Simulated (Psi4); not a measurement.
# BH2SeCl (SMILES ClB[SeH]): CCSD(T)/def2-SVPD

What is the energy change on altering one bond length of BH2SeCl at CCSD(T)/def2-SVPD? 

Program for the calculation: Psi4 1.11.

## (1) Starting point

The species is BH2SeCl (5 atoms), meant as a singlet with charge 0. SMILES: `ClB[SeH]`. The coordinates come from a PBE0-D4/def2-TZVP relaxation. This is one conformer, not always the lowest.

Bond lengths: Cl1–B2 1.743 Å, B2–Se3 1.916 Å, B2–H4 1.188 Å, Se3–H5 1.469 Å. Angles: Cl1–B2–Se3 118.9°, Cl1–B2–H4 119.6°, Se3–B2–H4 121.5°, B2–Se3–H5 94.6°.

## (2) The energy at CCSD(T)/def2-SVPD

bclh2se.xyz

```xyz
5
BClH2Se
Cl    -2.133400    -0.290000    -0.272300
B     -0.406800    -0.344500    -0.042400
Se     0.577100     1.299700    -0.015900
H      0.133400    -1.393500     0.094000
H      1.879500     0.654700     0.195200
```

run_ase.py

```python
import numpy as np
from ase.calculators.psi4 import Psi4
from ase.io import read

a = read('bclh2se.xyz')
calc = Psi4(atoms=a, method='ccsd(t)', basis='def2-SVPD', memory='1600MB', num_threads=1, charge=0, multiplicity=1, label='bclh2se')
calc.psi4.set_options({'puream': True, 'e_convergence': 1e-09, 'd_convergence': 1e-08, 'scf_type': 'pk', 'num_frozen_docc': 15})
a.calc = calc

print(f'energy: {a.get_potential_energy():.6f} eV')
```

Run with:

```console
$ python run_ase.py
```

bclh2se.dat, cut to the lines that bear on the results:

```text
[...]
  Running in c1 symmetry.
[...]
  Nuclear repulsion =  197.787959191524664
[...]
  Multiplicity = 1
[...]
  Nalpha       = 29
  Nbeta        = 29
[...]
    Number of basis functions: 104
[...]
   @RHF iter   1: -2884.29128560997015   -2.62009e+00   1.53222e-02 DIIS/ADIIS
[...]
   @RHF iter  12: -2884.79948255100589   -1.68257e-11   7.46653e-09 DIIS
[...]
    Orbital Energies [Eh]
    ---------------------
    Doubly Occupied:
       1A   -460.810208     2A   -104.814924     3A    -60.636981
       4A    -54.253703     5A    -54.253006     6A    -54.252880
       7A    -10.576401     8A     -8.917819     9A     -8.051116
      10A     -8.048914    11A     -8.048388    12A     -7.700326
      13A     -6.655447    14A     -6.651947    15A     -6.649176
      16A     -2.644627    17A     -2.642560    18A     -2.639356
      19A     -2.635470    20A     -2.635314    21A     -1.126180
      22A     -0.947468    23A     -0.681825    24A     -0.592649
      25A     -0.536218    26A     -0.499971    27A     -0.485549
      28A     -0.430359    29A     -0.377558
[...]
  @RHF Final Energy: -2884.79948255100589
   => Energetics <=
    Nuclear Repulsion Energy =            197.7879591915246635
    One-Electron Energy =               -4406.7821980867602178
    Two-Electron Energy =                1324.1947563442301998
    Total Energy =                      -2884.7994825510058945
[...]
 Multipole Moments:
 ------------------------------------------------------------------------------------
     Multipole            Electronic (a.u.)      Nuclear  (a.u.)        Total (a.u.)
 ------------------------------------------------------------------------------------
 L = 1.  Multiply by 2.5417464519 to convert [e a0] to [Debye]
 Dipole X            :          5.5424150           -4.9913571            0.5510579
 Dipole Y            :          6.7059529           -6.8856145           -0.1796616
 Dipole Z            :          0.3086145           -0.2251242            0.0834904
 Magnitude           :                                                    0.5855884
[...]
      * MP2 total energy                      = -2885.276333859735587
[...]
      * CCSD total energy                     = -2885.302561177863026
[...]
      * CCSD(T) total energy                  = -2885.318352072353719
```

The script printed:

```text
energy: -78513.511481 eV
```

Run time: 72 s. Hardware: 1 thread of AMD EPYC 7R43 (Zen 3), shared host; peak memory 0.87 GiB.

## (3) The distorted shape

calc.inp

```
memory 1.6 GB

molecule m {
  0 1
  Cl    -2.565558     0.549196    -0.381419
  B     -0.838958     0.494696    -0.151519
  Se     0.144942     2.138896    -0.125019
  H      0.133400    -1.393500     0.094000
  H      1.447342     1.493896     0.086081
  symmetry c1
}

set {
  basis def2-SVPD
  puream true
  e_convergence 1e-09
  d_convergence 1e-08
  scf_type pk
  num_frozen_docc 15
}

e_tot, wfn = energy('ccsd(t)', return_wfn=True)
print_variables()
```

Run with:

```console
$ psi4 calc.inp calc.out -n 1
```

calc.out, cut to the lines that bear on the results:

```text
[...]
  Running in c1 symmetry.
[...]
  Nuclear repulsion =  194.412382545567993
[...]
  Multiplicity = 1
[...]
  Nalpha       = 29
  Nbeta        = 29
[...]
    Number of basis functions: 104
[...]
   @RHF iter   1: -2884.14889431881193   -2.69222e+00   1.53737e-02 ADIIS/DIIS
[...]
   @RHF iter  12: -2884.66847846696419   -1.31877e-11   9.75341e-09 DIIS
[...]
    Orbital Energies [Eh]
    ---------------------
    Doubly Occupied:
       1A   -460.829369     2A   -104.839348     3A    -60.655957
       4A    -54.272592     5A    -54.272087     6A    -54.271791
       7A    -10.600125     8A     -8.936739     9A     -8.074837
      10A     -8.072441    11A     -8.072033    12A     -7.773478
      13A     -6.674179    14A     -6.671104    15A     -6.667777
      16A     -2.663520    17A     -2.661744    18A     -2.657758
      19A     -2.654359    20A     -2.654329    21A     -1.146947
      22A     -0.963303    23A     -0.672000    24A     -0.569361
      25A     -0.519001    26A     -0.512257    27A     -0.498747
      28A     -0.392544    29A     -0.362744
[...]
  @RHF Final Energy: -2884.66847846696419
   => Energetics <=
    Nuclear Repulsion Energy =            194.4123825455679935
    One-Electron Energy =               -4398.9367713569254192
    Two-Electron Energy =                1319.8559103443935783
    Total Energy =                      -2884.6684784669637338
[...]
 Multipole Moments:
 ------------------------------------------------------------------------------------
     Multipole            Electronic (a.u.)      Nuclear  (a.u.)        Total (a.u.)
 ------------------------------------------------------------------------------------
 L = 1.  Multiply by 2.5417464519 to convert [e a0] to [Debye]
 Dipole X            :          4.7938072           -4.5479031            0.2459041
 Dipole Y            :          8.2779273           -7.7467459            0.5311814
 Dipole Z            :          0.1122331           -0.1131529           -0.0009198
 Magnitude           :                                                    0.5853404
[...]
      * MP2 total energy                      = -2885.158053335645036
[...]
      * CCSD total energy                     = -2885.190715911747702
[...]
      * CCSD(T) total energy                  = -2885.210205437732839
[...]
```

It took 80 s on 1 thread of AMD EPYC 7R43 (Zen 3), shared host; peak memory 0.87 GiB.

## (4) What came out

At CCSD(T)/def2-SVPD, 15 core orbitals frozen:

```
                                                         quantity           value
                                        first shape: total energy  -2885.31835 Eh
                 first shape: HOMO energy (Hartree–Fock orbitals)       -10.27 eV
                 first shape: LUMO energy (Hartree–Fock orbitals)         1.68 eV
               first shape: HOMO–LUMO gap (Hartree–Fock orbitals)        11.95 eV
        first shape: correlation energy (15 core orbitals frozen)      -518.9 mEh
                                      first shape: (T) correction      -15.79 mEh
                                       first shape: T1 diagnostic           0.012
                                    distorted shape: total energy  -2885.21021 Eh
             distorted shape: HOMO energy (Hartree–Fock orbitals)        -9.87 eV
             distorted shape: LUMO energy (Hartree–Fock orbitals)         1.19 eV
           distorted shape: HOMO–LUMO gap (Hartree–Fock orbitals)        11.06 eV
    distorted shape: correlation energy (15 core orbitals frozen)      -541.7 mEh
                                  distorted shape: (T) correction      -19.49 mEh
                                   distorted shape: T1 diagnostic           0.016
energy change with the B2–H4 bond stretched from 1.188 to 2.138 Å        2.943 eV
```

In words: With the B2–H4 bond stretched from 1.188 to 2.138 Å the energy rises by 2.94 eV (68 kcal/mol). The first shape isn't relaxed at this level, so the change isn't measured from a minimum. The triples (first shape) make up 3.0 % of the correlation energy. The triples (distorted shape) make up 3.6 % of the correlation energy.
